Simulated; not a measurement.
# RbN: what a guessed cell relaxes into, part 2 of 4

Where does this trial cell of RbN go when cell and atoms are let free?

DFT PBE, scalar-relativistic, plane waves, PAW. Earlier steps stand in the parts before.

**4. Relaxation on the finer mesh**

Input file input.yaml:

```yaml
crystal:
  lattice:
    - [0.0, 3.83447702, 3.83447702]
    - [3.83447702, 0.0, 3.83447702]
    - [3.83447702, 3.83447702, 0.0]
  atoms:
    - { symbol: Rb, position: [0.5, 0.5, 0.5] }
    - { symbol: Rb, position: [0.75, 0.75, 0.75] }
    - { symbol: "N", position: [0.0, 0.0, 0.0], spin: 2.12 }
    - { symbol: "N", position: [0.25, 0.25, 0.25], spin: 2.12 }
basis:
  ecutwfc: 420
kpoints:
  mp_grid: { grid: [10, 10, 10] }
hamiltonian:
  xc: pbe
scf:
  occupations: { method: gaussian, width: 0.1 }
output:
  forces: true
  stress: true
  eigenvalues: true
  populations: true
magnetization:
  spin_polarized: true
relax:
  adjacent_minimum: "off"
  f_tol: 0.01
  max_steps: 80
  cell: { stress_tol: 0.05 }
```

Run with:

```sh
$ dft run input.yaml --threads 1 --pin off --max-ram 2560MiB --backend cpu --events-out ev --progress --plain --runs-dir out
```

Standard output:

```text
Warning: RAYON_NUM_THREADS=1 ignored (pool sized by the plan → 1); use --threads N
Engine: dft, x86_64-unknown-linux-gnu
Pseudopotentials: kind: paw
Pseudopotential: Rb, paw, valence charge 9, recommended cutoff 420 eV (normal), Rb.paw
Pseudopotential: N, paw, valence charge 5, recommended cutoff 420 eV (normal), N.paw
Functional definition: PBE
  parameter kappa = 0.804
  parameter beta = 0.06672455060314922
  exchange = pbe_x(kappa = kappa, mu = beta*pi^2/3)
  correlation = pbe_c(beta = beta)
Crystal: 4 atoms, lattice volume = 112.758 Å³
Basis set: ecut = 420 eV, 2229 PW (Γ), exchange–correlation on 80×80×80 points (8 copies of the dense FFT grid, shifted against one another)
Bands: 21, of which v1, the nominal top of the filled ones, is band 14 counted from 1 (13 counted from 0)
Symmetry: 48 space group operations
Space group: Fd-3m (ITA 227), of the structure as read, at distance tolerance 4.8e-5 Å
Magnetic group: BNS 227.128 (UNI 1630), of the structure as read, at distance tolerance 4.8e-5 Å
k-points: 47 of 1000
Non-local potential: Rb, projectors of the file, l = 0: 3, l = 1: 2, l = 2: 2
Non-local potential: N, projectors of the file, l = 0: 2, l = 1: 2, l = 2: 1
PAW form: soft (Blöchl's): semilocal exchange-correlation on the pseudo side does not see the compensation charge
PAW one-centre angular grid: Rb, 110 points (default); XC on 64 Gauss nodes
PAW one-centre angular grid: N, 110 points (default); XC on 64 Gauss nodes
Initial density: superposition of atomic densities (chi_scale 0.1, normalization cell, long waves kept (reshape's long-wave potential 0.00 eV rms))
Starting moments: Σ|m| = 4.24 μB on 2 of 4 sites
Initial wavefunctions: pseudopotential atomic-orbital guess
Functional: x = pbe(κ = 0.804, μ = 0.2195149727645171), c = pbe(β = 0.06672455060314922)
SCF iter   1: F=—  HF=-7296.545568 eV  |F-HF|=—  |Δ(HF+E_count)|=         —  Δρ=3.01e-2 (↑3.01e-2 ↓1.93e-2)  dr2=3.72e0  dr2_m=3.98e-2  M=4.000 μB ∫|m|=4.092 μB  β_m=0.30  ethr=3.10e-3  ⟨swp⟩=8.1  Hψ=11266  notcnv=0
preconditioner: auto → Kerker (q_TF=auto, 2.163 Å⁻¹)  [metal: Δε(μ)=0.004 eV  Ē_g=12.118 eV  σ=0.100 eV  W_gap=0.02  n_scr=14 (ndim 8)  ℏωp=17.1 eV  f_vac=0.000  D(μ)=3.09/eV (n_scr^D=14)]
spin=Collinear: Kerker preconditioning applied to the charge; magnetization (m = ρ↑ − ρ↓) channel mixes plain (no charge-response kernel on spin).
SCF iter   2: F=—  HF=-7295.895833 eV  |F-HF|=—  |Δ(HF+E_count)|=   6.50e-1  Δρ=1.33e-2 (↑1.33e-2 ↓1.03e-2)  dr2=1.02e0  dr2_m=6.13e-3  M=4.000 μB ∫|m|=4.077 μB  β_m=0.30  ethr=3.10e-3  ⟨swp⟩=2.5  Hψ=3696  notcnv=0  defer=151
SCF iter   3: F=—  HF=-7295.666659 eV  |F-HF|=—  |Δ(HF+E_count)|=   2.29e-1  Δρ=5.40e-3 (↑5.40e-3 ↓3.62e-3)  dr2=1.46e-1  dr2_m=4.17e-3  M=4.000 μB ∫|m|=4.062 μB  β_m=0.30  ethr=3.10e-3  ⟨swp⟩=2.8  Hψ=2825  notcnv=0  defer=152
SCF iter   4: F=—  HF=-7295.626092 eV  |F-HF|=—  |Δ(HF+E_count)|=   4.06e-2  Δρ=3.38e-3 (↑3.38e-3 ↓2.44e-3)  dr2=2.59e-2  dr2_m=1.99e-3  M=4.000 μB ∫|m|=4.048 μB  β_m=0.30  ethr=5.22e-4  ⟨swp⟩=3.3  Hψ=3983  notcnv=0  defer=157
SCF iter   5: F=—  HF=-7295.627873 eV  |F-HF|=—  |Δ(HF+E_count)|=   1.78e-3  Δρ=1.68e-3 (↑1.54e-3 ↓1.68e-3)  dr2=8.94e-3  dr2_m=6.74e-4  M=4.000 μB ∫|m|=4.048 μB  β_m=0.30  ethr=9.26e-5  ⟨swp⟩=2.1  Hψ=2476  notcnv=0  defer=154
SCF iter   6: F=—  HF=-7295.631181 eV  |F-HF|=—  |Δ(HF+E_count)|=   3.31e-3  Δρ=8.46e-4 (↑5.52e-4 ↓8.46e-4)  dr2=1.11e-3  dr2_m=2.86e-4  M=4.000 μB ∫|m|=4.046 μB  β_m=0.30  ethr=3.19e-5  ⟨swp⟩=2.5  Hψ=3083  notcnv=0  defer=154
Mixer restart at iter 6: flushing history
spin-set hold released at iteration 6 (site moments contracting): the magnetisation degrees of freedom join the quasi-Newton model from the next iteration; the mixer history was flushed
SCF iter   7: F=—  HF=-7295.631886 eV  |F-HF|=—  |Δ(HF+E_count)|=   7.05e-4  Δρ=5.79e-4 (↑4.30e-4 ↓5.79e-4)  dr2=5.04e-4  dr2_m=1.77e-4  M=4.000 μB ∫|m|=4.046 μB  β_m=0.65  ethr=3.97e-6  ⟨swp⟩=1.9  Hψ=2106  notcnv=0  defer=154
SCF iter   8: F=—  HF=-7295.632926 eV  |F-HF|=—  |Δ(HF+E_count)|=   1.04e-3  Δρ=1.02e-4 (↑9.21e-5 ↓1.02e-4)  dr2=8.57e-5  dr2_m=1.74e-6  M=4.000 μB ∫|m|=4.046 μB  β_m=0.68  ethr=1.80e-6  ⟨swp⟩=2.3  Hψ=3092  notcnv=0  defer=154
SCF iter   9: F=—  HF=-7295.632922 eV  |F-HF|=—  |Δ(HF+E_count)|=   3.19e-6  Δρ=5.72e-5 (↑5.72e-5 ↓5.10e-5)  dr2=3.30e-5  dr2_m=1.68e-7  M=4.000 μB ∫|m|=4.046 μB  β_m=0.84  ethr=3.06e-7  ⟨swp⟩=2.0  Hψ=2286  notcnv=0  defer=154
SCF iter  10: F=—  HF=-7295.632931 eV  |F-HF|=—  |Δ(HF+E_count)|=   8.26e-6  Δρ=1.55e-5 (↑1.46e-5 ↓1.55e-5)  dr2=4.33e-7  dr2_m=1.65e-7  M=4.000 μB ∫|m|=4.046 μB  β_m=0.92  ethr=1.18e-7  ⟨swp⟩=2.1  Hψ=2909  notcnv=0  defer=154
iter 11 did not close the SCF: its close was put off until two iterations running show no level that it waits for move by more than its bar (scf_convergence_deferred on its scf_iter line)
SCF iter  11: F=-7295.632931 eV  HF=-7295.632931 eV  |F-HF|=6.62e-10  |Δ(HF+E_count)|=   2.03e-7  Δρ=2.99e-6 (↑2.99e-6 ↓2.52e-6)  dr2=1.90e-8  dr2_m=5.51e-9  M=4.000 μB ∫|m|=4.046 μB  β_m=0.96  ethr=3.57e-10  ⟨swp⟩=12.0  Hψ=11209  notcnv=0
iter 12 did not close the SCF: its close was put off until two iterations running show no level that it waits for move by more than its bar (scf_convergence_deferred on its scf_iter line)
SCF iter  12: F=-7295.632931 eV  HF=-7295.632931 eV  |F-HF|=1.04e-10  |Δ(HF+E_count)|=   9.24e-9  Δρ=6.96e-7 (↑6.96e-7 ↓3.82e-7)  dr2=1.40e-9  dr2_m=1.42e-10  M=4.000 μB ∫|m|=4.046 μB  β_m=0.98  ethr=6.80e-11  ⟨swp⟩=2.0  Hψ=5656  notcnv=0
SCF iter  13: F=-7295.632931 eV  HF=-7295.632931 eV  |F-HF|=7.64e-11  |Δ(HF+E_count)|=  7.19e-10  Δρ=1.21e-7 (↑1.20e-7 ↓1.21e-7)  dr2=5.09e-11  dr2_m=7.00e-13  M=4.000 μB ∫|m|=4.046 μB  ethr=5.01e-12  ⟨swp⟩=1.0  Hψ=5203  notcnv=0
SCF 1 converged in 13 iterations: F = -7295.632931 eV  dr2 = 5.09e-11
relax step   1: F+E_penalty+E_count = -7295.63293096 eV  Δ(F+E_penalty+E_count) = +0.000e0 eV  max|allowed force component| = 1.214e-17 eV/Å  Δτ_max = 0.0000 Å  P = -2.271 GPa  Ω = 112.758 Å³  (13 SCF iters, dr2 threshold 1.00e-7 eV, accepted)
Crystal: 4 atoms, lattice volume = 102.313 Å³
Basis set: ecut = 420 eV, 1989 PW (Γ), exchange–correlation on 80×80×80 points (8 copies of the dense FFT grid, shifted against one another)
Initial density: handed on by an earlier stage of this run
Starting moments: Σ|m| = 4.24 μB on 2 of 4 sites; this step starts from the density that it was given
Initial wavefunctions: those handed on with the density
iter 1 solved again at ethr=5.08e-5 eV; its pass at ethr=3.10e-3 eV (dr2=1.42e-2 eV) is discarded
SCF iter   1: F=—  HF=-7295.760754 eV  |F-HF|=—  |Δ(HF+E_count)|=         —  Δρ=1.80e-3 (↑1.80e-3 ↓1.00e-3)  dr2=1.41e-2  dr2_m=3.14e-4  M=4.000 μB ∫|m|=4.026 μB  β_m=0.30  ethr=5.08e-5  ⟨swp⟩=1.0  Hψ=11425  notcnv=0
preconditioner: auto → Kerker (q_TF=auto, 2.198 Å⁻¹)  [metal: Δε(μ)=0.015 eV  Ē_g=12.265 eV  σ=0.100 eV  W_gap=0.08  n_scr=14 (ndim 8)  ℏωp=18.0 eV  f_vac=0.000  D(μ)=2.86/eV (n_scr^D=14)]
spin=Collinear: Kerker preconditioning applied to the charge; magnetization (m = ρ↑ − ρ↓) channel mixes plain (no charge-response kernel on spin).
SCF iter   2: F=—  HF=-7295.758891 eV  |F-HF|=—  |Δ(HF+E_count)|=   1.86e-3  Δρ=1.09e-3 (↑1.09e-3 ↓6.52e-4)  dr2=6.36e-3  dr2_m=1.29e-4  M=4.000 μB ∫|m|=4.026 μB  β_m=0.53  ethr=5.04e-5  ⟨swp⟩=1.1  Hψ=1984  notcnv=0
SCF iter   3: F=—  HF=-7295.757474 eV  |F-HF|=—  |Δ(HF+E_count)|=   1.42e-3  Δρ=4.22e-4 (↑4.22e-4 ↓2.69e-4)  dr2=9.73e-4  dr2_m=1.22e-5  M=4.000 μB ∫|m|=4.024 μB  β_m=0.77  ethr=2.27e-5  ⟨swp⟩=2.0  Hψ=2326  notcnv=0
SCF iter   4: F=—  HF=-7295.757088 eV  |F-HF|=—  |Δ(HF+E_count)|=   3.86e-4  Δρ=1.48e-4 (↑1.48e-4 ↓1.02e-4)  dr2=5.75e-5  dr2_m=3.18e-6  M=4.000 μB ∫|m|=4.024 μB  β_m=0.88  ethr=3.48e-6  ⟨swp⟩=2.7  Hψ=3232  notcnv=0
SCF iter   5: F=—  HF=-7295.757110 eV  |F-HF|=—  |Δ(HF+E_count)|=   2.15e-5  Δρ=4.79e-5 (↑4.79e-5 ↓4.39e-5)  dr2=8.71e-6  dr2_m=4.32e-8  M=4.000 μB ∫|m|=4.024 μB  β_m=0.92  ethr=2.05e-7  ⟨swp⟩=2.0  Hψ=2473  notcnv=0
SCF iter   6: F=-7295.757113 eV  HF=-7295.757113 eV  |F-HF|=3.35e-7  |Δ(HF+E_count)|=   2.92e-6  Δρ=7.53e-6 (↑6.72e-6 ↓7.53e-6)  dr2=1.29e-7  dr2_m=1.05e-8  M=4.000 μB ∫|m|=4.024 μB  ethr=1.43e-9  ⟨swp⟩=4.8  Hψ=10596  notcnv=0
SCF 2 converged in 6 iterations: F = -7295.757113 eV  dr2 = 1.29e-7
relax step   2: F+E_penalty+E_count = -7295.75711314 eV  Δ(F+E_penalty+E_count) = -1.242e-1 eV  max|allowed force component| = 7.401e-17 eV/Å  Δτ_max = 0.0000 Å  P = -1.095 GPa  Ω = 102.313 Å³  energy of the carried Pulay correction = +1.080e-2 eV  (6 SCF iters, dr2 threshold 4.00e-7 eV, accepted)
Crystal: 4 atoms, lattice volume = 94.203 Å³
Basis set: ecut = 420 eV, 1837 PW (Γ), exchange–correlation on 80×80×80 points (8 copies of the dense FFT grid, shifted against one another)
iter 1 solved again at ethr=3.09e-5 eV; its pass at ethr=3.10e-3 eV (dr2=8.64e-3 eV) is discarded
SCF iter   1: F=—  HF=-7295.788097 eV  |F-HF|=—  |Δ(HF+E_count)|=         —  Δρ=1.44e-3 (↑1.44e-3 ↓8.47e-4)  dr2=8.63e-3  dr2_m=2.08e-4  M=4.000 μB ∫|m|=4.013 μB  β_m=0.30  ethr=3.09e-5  ⟨swp⟩=2.0  Hψ=12771  notcnv=0
preconditioner: auto → Kerker (q_TF=auto, 2.229 Å⁻¹)  [metal: Δε(μ)=0.043 eV  Ē_g=12.440 eV  σ=0.100 eV  W_gap=0.24  n_scr=14 (ndim 8)  ℏωp=18.7 eV  f_vac=0.000  D(μ)=2.54/eV (n_scr^D=14)]
spin=Collinear: Kerker preconditioning applied to the charge; magnetization (m = ρ↑ − ρ↓) channel mixes plain (no charge-response kernel on spin).
SCF iter   2: F=—  HF=-7295.787019 eV  |F-HF|=—  |Δ(HF+E_count)|=   1.08e-3  Δρ=8.99e-4 (↑8.99e-4 ↓5.60e-4)  dr2=4.06e-3  dr2_m=9.37e-5  M=4.000 μB ∫|m|=4.012 μB  β_m=0.55  ethr=3.08e-5  ⟨swp⟩=1.1  Hψ=1981  notcnv=0
SCF iter   3: F=—  HF=-7295.786061 eV  |F-HF|=—  |Δ(HF+E_count)|=   9.58e-4  Δρ=3.26e-4 (↑3.26e-4 ↓2.27e-4)  dr2=6.90e-4  dr2_m=7.88e-6  M=4.000 μB ∫|m|=4.012 μB  β_m=0.77  ethr=1.45e-5  ⟨swp⟩=2.0  Hψ=2289  notcnv=0
SCF iter   4: F=—  HF=-7295.785783 eV  |F-HF|=—  |Δ(HF+E_count)|=   2.78e-4  Δρ=1.05e-4 (↑1.05e-4 ↓1.04e-4)  dr2=3.75e-5  dr2_m=1.25e-6  M=4.000 μB ∫|m|=4.012 μB  β_m=0.89  ethr=2.46e-6  ⟨swp⟩=2.7  Hψ=2950  notcnv=0
SCF iter   5: F=—  HF=-7295.785805 eV  |F-HF|=—  |Δ(HF+E_count)|=   2.20e-5  Δρ=2.51e-5 (↑2.51e-5 ↓1.73e-5)  dr2=1.05e-6  dr2_m=1.38e-7  M=4.000 μB ∫|m|=4.012 μB  β_m=0.94  ethr=1.34e-7  ⟨swp⟩=2.4  Hψ=3118  notcnv=0
SCF iter   6: F=-7295.785807 eV  HF=-7295.785807 eV  |F-HF|=6.17e-8  |Δ(HF+E_count)|=   1.51e-6  Δρ=3.48e-6 (↑3.08e-6 ↓3.48e-6)  dr2=2.30e-8  dr2_m=1.93e-9  M=4.000 μB ∫|m|=4.012 μB  ethr=1.43e-9  ⟨swp⟩=6.8  Hψ=10093  notcnv=0
SCF 3 converged in 6 iterations: F = -7295.785807 eV  dr2 = 2.30e-8
relax step   3: F+E_penalty+E_count = -7295.78580690 eV  Δ(F+E_penalty+E_count) = -2.869e-2 eV  max|allowed force component| = 6.129e-17 eV/Å  Δτ_max = 0.0000 Å  P = +0.445 GPa  Ω = 94.203 Å³  energy of the carried Pulay correction = +1.994e-2 eV  (6 SCF iters, dr2 threshold 4.00e-7 eV, accepted)
[... 11 lines left out ...]
relax step   4: F+E_penalty+E_count = -7295.78589468 eV  Δ(F+E_penalty+E_count) = -8.777e-5 eV  max|allowed force component| = 2.906e-17 eV/Å  Δτ_max = 0.0000 Å  P = -0.050 GPa  Ω = 96.411 Å³  energy of the carried Pulay correction = +1.738e-2 eV  (5 SCF iters, dr2 threshold 4.00e-7 eV, accepted)
[... 13 lines left out ...]
relax step   5: F+E_penalty+E_count = -7295.77767061 eV  Δ(F+E_penalty+E_count) = +8.224e-3 eV  max|allowed force component| = 3.643e-17 eV/Å  Δτ_max = 0.0000 Å  P = -0.209 GPa  Ω = 96.411 Å³  stress off target by 2.09e-1 GPa  SCF on the basis re-selected at this cell (its energy is not comparable with the rows above)  (7 SCF iters)
[... 12 lines left out ...]
relax step   6: F+E_penalty+E_count = -7295.77933068 eV  Δ(F+E_penalty+E_count) = -1.660e-3 eV  max|allowed force component| = 5.551e-17 eV/Å  Δτ_max = 0.0000 Å  P = -0.002 GPa  Ω = 95.482 Å³  energy of the carried Pulay correction = +1.044e-3 eV  (5 SCF iters, dr2 threshold 1.09e-7 eV, accepted)
iter 1 solved again at ethr=1.64e-8 eV; its pass at ethr=3.10e-3 eV (dr2=4.59e-6 eV) is discarded
SCF iter   1: F=—  HF=-7295.778380 eV  |F-HF|=—  |Δ(HF+E_count)|=         —  Δρ=2.43e-5 (↑2.43e-5 ↓4.99e-6)  dr2=1.53e-7  dr2_m=8.94e-8  M=4.000 μB ∫|m|=4.013 μB  β_m=0.30  ethr=1.64e-8  ⟨swp⟩=4.8  Hψ=19755  notcnv=0
preconditioner: auto → Kerker (q_TF=auto, 2.224 Å⁻¹)  [metal: Δε(μ)=0.037 eV  Ē_g=12.416 eV  σ=0.100 eV  W_gap=0.21  n_scr=14 (ndim 8)  ℏωp=18.6 eV  f_vac=0.000  D(μ)=2.60/eV (n_scr^D=14)]
spin=Collinear: Kerker preconditioning applied to the charge; magnetization (m = ρ↑ − ρ↓) channel mixes plain (no charge-response kernel on spin).
SCF iter   2: F=—  HF=-7295.778380 eV  |F-HF|=—  |Δ(HF+E_count)|=   1.38e-7  Δρ=1.65e-5 (↑1.65e-5 ↓3.64e-6)  dr2=5.70e-8  dr2_m=4.27e-8  M=4.000 μB ∫|m|=4.013 μB  β_m=0.57  ethr=5.47e-10  ⟨swp⟩=2.1  Hψ=2691  notcnv=0
SCF iter   3: F=—  HF=-7295.778381 eV  |F-HF|=—  |Δ(HF+E_count)|=   3.02e-7  Δρ=2.72e-6 (↑2.72e-6 ↓1.31e-6)  dr2=4.19e-9  dr2_m=1.06e-9  M=4.000 μB ∫|m|=4.013 μB  β_m=0.69  ethr=2.03e-10  ⟨swp⟩=2.0  Hψ=2925  notcnv=0
SCF iter   4: F=—  HF=-7295.778381 eV  |F-HF|=—  |Δ(HF+E_count)|=   1.28e-8  Δρ=3.69e-7 (↑2.89e-7 ↓3.69e-7)  dr2=5.34e-10  dr2_m=2.54e-11  M=4.000 μB ∫|m|=4.013 μB  β_m=0.85  ethr=1.50e-11  ⟨swp⟩=2.0  Hψ=2924  notcnv=0
SCF iter   5: F=—  HF=-7295.778381 eV  |F-HF|=—  |Δ(HF+E_count)|=   1.24e-9  Δρ=7.70e-8 (↑7.70e-8 ↓6.61e-8)  dr2=4.87e-11  dr2_m=1.33e-13  M=4.000 μB ∫|m|=4.013 μB  β_m=0.92  ethr=1.91e-12  ⟨swp⟩=2.0  Hψ=3125  notcnv=0
SCF iter   6: F=-7295.778381 eV  HF=-7295.778381 eV  |F-HF|=1.82e-12  |Δ(HF+E_count)|=  5.46e-12  Δρ=3.10e-8 (↑3.10e-8 ↓2.25e-8)  dr2=1.80e-12  dr2_m=3.55e-13  M=4.000 μB ∫|m|=4.013 μB  ethr=1.00e-12  ⟨swp⟩=4.6  Hψ=6194  notcnv=0
SCF 7 converged in 6 iterations: F = -7295.778381 eV  dr2 = 1.80e-12
relax step   7: F+E_penalty+E_count = -7295.77838052 eV  Δ(F+E_penalty+E_count) = +9.502e-4 eV  max|allowed force component| = 3.238e-17 eV/Å  Δτ_max = 0.0000 Å  P = -0.013 GPa  Ω = 95.482 Å³  stress off target by 1.33e-2 GPa  SCF on the basis re-selected at this cell (its energy is not comparable with the rows above)  (6 SCF iters)
basis re-selected at this cell: Δ(F+E_penalty+E_count) = +9.502e-4 eV, ΔP = -0.011 GPa vs the last step (what re-selecting the basis moved, of the pressure what is left beyond the Pulay correction that the steps carried, after the strain that the cell walked since its last selection, with what the two solves' SCF thresholds leave and, on support functions, any second-order correction that the steps lacked; it is no measure of the basis error at this ecutwfc). This SCF's stress stands 1.33e-2 GPa from its target on what of the cell is left free (relax.cell.stress_tol is 5.00e-2 GPa) and its largest allowed force component is 3.24e-17 eV/Å (relax.f_tol is 1.00e-2 eV/Å): within both
SCF converged after 6 iterations
Magnetization: 4.0000 μB (16.0000 up, 12.0000 down)
Absolute magnetization: 4.0129 μB (∫|ρ↑−ρ↓|, with the PAW one-centre terms)
Spin contamination: 0.0417 ħ² per cell (⟨S²⟩ above its minimum at these occupations)
Per-site moments (μB) at R_I (Å): [(0.015700413481284002, 1.2959400423187781), (0.015700413481283905, 1.2959400423187781), (1.8890876980615778, 1.2959400423187784), (1.889087698061578, 1.2959400423187786)]
Free energy (F): -7295.778381 eV
Harris-Foulkes:  -7295.778381 eV  (|F-HF|=1.82e-12)
Internal energy: -7295.765365 eV  (E = F + TS)
E sigma→0 (E₀):  -7295.771873 eV
Entropy (-TS):   -0.013015 eV (-3.254 meV/atom)
Fermi energy:    5.119001 eV
--- Per-component energies (eV) ---
  E_band       = -161.897991
  E_kinetic    = 630.842166
  E_local      = -1358.571927  (includes V_loc(G=0)·N_el)
  E_nonlocal   = 441.243369
  E_hartree    = 327.910253
  E_xc         = -377.396484
  E_vxc        = -421.010306  (∫ρ·V_xc dr)
  E_paw        = -5488.643948  (= ΣΔE_a)
  E_vpaw       = -110.221948  (= ΣTr[D̂ρ^β])
  E_aug_tail   = 0.000164  (compensation charges beyond the density's cutoff)
  E_ewald      = -1471.148959
  E_smearing   = -0.013015  (= −TS)
  E_closure    = -0.000000  (closes the sum)
  Σ components = -7295.778381   (vs F -7295.778381, Δ=0.00e0)
--- Forces (eV/Å), atoms counted from 1 ---
  atom   1  Rb     0.00000000    -0.00000000     0.00000000
  atom   2  Rb    -0.00000000     0.00000000     0.00000000
  atom   3  N      0.00000000     0.00000000    -0.00000000
  atom   4  N     -0.00000000    -0.00000000     0.00000000
  max |Σ_I F_I| component: 1.73e-18 eV/Å
--- Stress (GPa, compression-positive) ---
       -0.013327      -0.000000      -0.000000
       -0.000000      -0.013327       0.000000
       -0.000000      -0.000000      -0.013327
  P = ⅓ Tr σ = -0.0133 GPa (-0.133 kbar)
--- Band table (eV; the first three rows and the last of 94) ---
  k-point 0 ↑: bands = ["-22.6690", "-22.0506", "-8.1530", "-7.3341", "-6.9976", "-6.9976", "-6.9976", "-5.9888", "-5.9888", "-5.9888", "3.0205", "3.0205", "3.0205", "3.9205", "3.9205", "3.9205", "8.1898", "9.2256", "9.2256", "11.8249", "11.8249"]
  k-point 1 ↑: bands = ["-22.6581", "-22.0624", "-8.1631", "-7.3574", "-7.0151", "-7.0151", "-6.9966", "-5.9691", "-5.9691", "-5.9484", "2.9980", "2.9980", "3.0381", "3.8683", "3.9356", "3.9356", "8.3981", "9.3509", "9.3509", "11.6312", "11.7667"]
  k-point 2 ↑: bands = ["-22.6273", "-22.0955", "-8.2003", "-7.4114", "-7.0581", "-7.0581", "-6.9644", "-5.9204", "-5.9204", "-5.8696", "2.9447", "2.9447", "3.0009", "3.8628", "3.9743", "3.9743", "8.9209", "9.6978", "9.6978", "11.2265", "11.6170"]
  k-point 46 ↓: bands = ["-22.3541", "-22.3541", "-7.4007", "-7.4007", "-6.5163", "-6.5163", "-5.7017", "-5.7017", "-4.7683", "-4.7683", "4.8660", "4.8660", "5.8552", "5.8552", "6.8302", "6.8302", "10.2569", "10.2569", "10.7954", "10.7954", "11.9821"]
--- Relaxed structure (5 steps of the walk, 5 accepted, 2 SCFs on fresh bases) ---
  F+E_penalty+E_count = -7295.77838052 eV   max|allowed force component| = 3.238e-17 eV/Å   (the final SCF, on the basis selected at the relaxed cell)
  cell:  # Å, volume = 95.4819 Å³
    - [-2.0508872412771132e-33, 3.627691308055087, 3.627691308055087]
    - [3.627691308055087, -7.643058068977e-34, 3.627691308055087]
    - [3.627691308055087, 3.627691308055087, 8.916901057567285e-35]
  atoms:
    - { symbol: Rb, position: [0.5, 0.5, 0.5] }
    - { symbol: Rb, position: [0.75, 0.75, 0.75] }
    - { symbol: N, position: [-3.3350375056637082e-34, 2.252679025053171e-34, 2.586542471791345e-35] }
    - { symbol: N, position: [0.25, 0.25, 0.25] }
--- Löwdin populations: 4 sites ---
  site symbol       q [e]    m [muB]
     0     Rb      8.2007    -0.0153
     1     Rb      8.2007    -0.0153
     2      N      5.6908     2.0301
     3      N      5.6908     2.0301
  spilling = 0.007752 (of n_electrons = 28.000000)
```

Wall time 1.7 min (1 thread of Intel Xeon at 2.70GHz, shared host); peak memory 0.53 GiB.

Relaxation path:

```
step  energy from step 1 (eV/cell)  largest force component (eV/Å)  pressure (GPa)  volume (Å³)
   1                        0.0000                          0.0000           -2.27       112.76
   2                       -0.1242                          0.0000           -1.10       102.31
   3                       -0.1529                          0.0000            0.44        94.20
   4                       -0.1530                          0.0000           -0.05        96.41
   5                       -0.1447                          0.0000           -0.21        96.41
   6                       -0.1464                          0.0000            0.00        95.48
   7                       -0.1454                          0.0000           -0.01        95.48
```

Step 1 is the start. Steps 5, 7 each repeat the geometry before them on a plane-wave basis chosen anew, so the energy can jump there without any move.

Lengths and angles in the start's conventional setting:

|  | before | after | change |
| --- | --- | --- | --- |
| a (Å) | 7.669 | 7.255 | -5.4 % |
| b (Å) | 7.669 | 7.255 | -5.4 % |
| c (Å) | 7.669 | 7.255 | -5.4 % |
| volume (Å³/atom) | 28.19 | 23.87 | -15.3 % |
| shortest distance (Å) | 3.321 | 3.142 | -5.4 % |
| space group (0.01 Å) | Fd-3m | Fd-3m | same |

The run keeps the 48 symmetry operations of the start, so it could not have lowered the symmetry.

By site:

```tsv
atom	moment in the atom's sphere (μB)	Löwdin electrons
Rb1	0.02	8.20
Rb2	0.02	8.20
N3	1.89	5.69
N4	1.89	5.69
```

The Löwdin counts miss 0.22 of the 28 electrons, which the atomic orbitals do not span, so they are no charges.

(Part 2 of 4 ends here.)
